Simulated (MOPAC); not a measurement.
# SnHOF (SMILES [OH][Sn][F]) at PM6-D3 (electric field (-0.2, 0.1, 0.2) V/angstrom)

Aim: the electrostatic solvation energy at fixed shape (COSMO, hexane) of SnHOF at PM6-D3 (electric field (-0.2, 0.1, 0.2) V/angstrom), from 2 runs. 

Program for the calculation: MOPAC 23.2.5.

3 further runs of the same task are left out: 3 set aside as unsound or not needed.

## (1) The molecule

The species is SnHOF (4 atoms), meant as a singlet with charge 0. As SMILES, `[OH][Sn][F]`. Geometry: a GFN2-xTB relaxation, a rough one for these elements and not checked as a minimum.

Bond lengths: O1–Sn2 2.020 Å, Sn2–F3 2.083 Å, O1–H4 0.956 Å. Angles: O1–Sn2–F3 97.9°, Sn2–O1–H4 130.1°.

## (2) Energy and one-electron properties at PM6-D3 (electric field (-0.2, 0.1, 0.2) V/angstrom)

Contents of fhosn.mop:

```
PM6-D3 1SCF PL VECTORS SINGLET FIELD=(-0.2,0.1,0.2) BONDS AUX(PRECISION=9) THREADS=1
properties of FHOSn

O     0.000000  0    0.000000  0    0.000000  0   0   0   0
Sn    2.019937  1    0.000000  0    0.000000  0   1   0   0
F     2.083093  1   97.901270  1    0.000000  0   2   1   0
H     0.956272  1  130.138810  1    0.010810  1   1   2   3
```

Run with:

```sh
$ mopac fhosn.mop
```

fhosn.out:

```text
MOPAC v23.2.5
PM6-D3 CALCULATION RESULTS
[...]
           Empirical Formula: H O Sn F  =     4 atoms
      MOLECULAR POINT GROUP   :   Cs
[...]
     SCF FIELD WAS ACHIEVED
[...]
          FINAL HEAT OF FORMATION =        -99.20992 KCAL/MOL =    -415.09429 KJ/MOL
          COSMO AREA              =        101.49 SQUARE ANGSTROMS
          COSMO VOLUME            =         89.36 CUBIC ANGSTROMS
          IONIZATION POTENTIAL    =          9.108014 EV
          HOMO LUMO ENERGIES (EV) =         -9.108 -0.712
          NO. OF FILLED LEVELS    =          9
          MOLECULAR WEIGHT        =        154.6957         POINT GROUP:  Cs
[...]
                             CARTESIAN COORDINATES
   1    O        0.000000000     0.000000000     0.000000000
   2   Sn        2.019937000     0.000000000     0.000000000
   3    F        2.306292507     2.063316983     0.000000000
   4    H       -0.616452722     0.731055511    -0.000137928
           Empirical Formula: H O Sn F  =     4 atoms
      MOLECULAR POINT GROUP   :   Cs
[...]
              NET ATOMIC CHARGES AND DIPOLE CONTRIBUTIONS
  ATOM NO.   TYPE          CHARGE      No. of ELECS.   s-Pop       p-Pop
    1          O          -0.828201        6.8282     1.77495     5.05325
    2         Sn           1.096984        2.9030     1.86632     1.03670
    3          F          -0.599847        7.5998     1.98370     5.61614
    4          H           0.331064        0.6689     0.66894
 DIPOLE           X         Y         Z       TOTAL
 POINT-CHG.     3.018    -4.782    -0.000     5.655
 HYBRID        -2.005     2.402    -0.319     3.146
 SUM            1.013    -2.380    -0.320     2.606
[...]
 * JOB ENDED NORMALLY *
[...]
```

Wall time 0.04 s (1 thread of Arm Neoverse N1, shared host).

Atomic charges (e):

```csv
atom,program's own
O1,-0.828
Sn2,+1.097
F3,-0.600
H4,+0.331
```

## (3) Energy and one-electron properties at PM6-D3 (COSMO hexane, electric field (-0.2, 0.1, 0.2) V/angstrom)

Contents of calc.mop:

```
BONDS VECTORS EPS=1.88 1SCF FIELD=(-0.2,0.1,0.2) PL PM6-D3 THREADS=1 AUX(PRECISION=6)

[OH][Sn][F]
O     0.000000  0    0.000000  0    0.000000  0   0   0   0
Sn    2.019937  1    0.000000  0    0.000000  0   1   0   0
F     2.083093  1   97.901270  1    0.000000  0   2   1   0
H     0.956272  1  130.138810  1    0.010810  1   1   2   3
```

Run with:

```sh
$ mopac calc.mop
```

calc.out:

```text
MOPAC v23.2.5
PM6-D3 CALCULATION RESULTS
[...]
           Empirical Formula: H O Sn F  =     4 atoms
      MOLECULAR POINT GROUP   :   Cs
[...]
     SCF FIELD WAS ACHIEVED
[...]
          FINAL HEAT OF FORMATION =       -104.16268 KCAL/MOL =    -435.81666 KJ/MOL
          VAN DER WAALS AREA      =        101.49 SQUARE ANGSTROMS
          DIELECTRIC ENERGY       =         -0.22482 EV
          COSMO AREA              =        101.49 SQUARE ANGSTROMS
          COSMO VOLUME            =         89.36 CUBIC ANGSTROMS
          IONIZATION POTENTIAL    =          8.939338 EV
          HOMO LUMO ENERGIES (EV) =         -8.939 -0.514
          NO. OF FILLED LEVELS    =          9
          MOLECULAR WEIGHT        =        154.6957         POINT GROUP:  Cs
[...]
                             CARTESIAN COORDINATES
   1    O        0.000000000     0.000000000     0.000000000
   2   Sn        2.019937000     0.000000000     0.000000000
   3    F        2.306292507     2.063316983     0.000000000
   4    H       -0.616452722     0.731055511    -0.000137928
           Empirical Formula: H O Sn F  =     4 atoms
      MOLECULAR POINT GROUP   :   Cs
[...]
              NET ATOMIC CHARGES AND DIPOLE CONTRIBUTIONS
  ATOM NO.   TYPE          CHARGE      No. of ELECS.   s-Pop       p-Pop
    1          O          -0.851945        6.8519     1.77478     5.07717
    2         Sn           1.146064        2.8539     1.87183     0.98211
    3          F          -0.630876        7.6309     1.98338     5.64749
    4          H           0.336757        0.6632     0.66324
 DIPOLE           X         Y         Z       TOTAL
 POINT-CHG.     3.134    -5.070    -0.000     5.960
 HYBRID        -1.982     2.365    -0.368     3.107
 SUM            1.152    -2.705    -0.368     2.963
[...]
 * JOB ENDED NORMALLY *
[...]
```

It took 0.04 s on 1 thread of Arm Neoverse N1, shared host.

Atomic charges (e):

```csv
atom,program's own
O1,-0.852
Sn2,+1.146
F3,-0.631
H4,+0.337
```

## (4) What came out

At PM6-D3 (electric field (-0.2, 0.1, 0.2) V/angstrom):

| quantity | value |
| --- | --- |
| gas phase: dipole moment | 2.61 D |
| gas phase: HOMO–LUMO gap | 8.40 eV |
| gas phase: heat of formation | -99.2 kcal/mol |
| COSMO, hexane: dipole moment | 2.96 D |
| COSMO, hexane: HOMO–LUMO gap | 8.43 eV |
| COSMO, hexane: heat of formation | -104.2 kcal/mol |
| energy change from gas to solvent at fixed shape | -0.215 eV |

In words: The solvent model (COSMO, hexane) lowers the energy by 0.21 eV (−20.7 kJ/mol) at the same shape. It holds the electrostatic part alone, without cavity or dispersion terms.
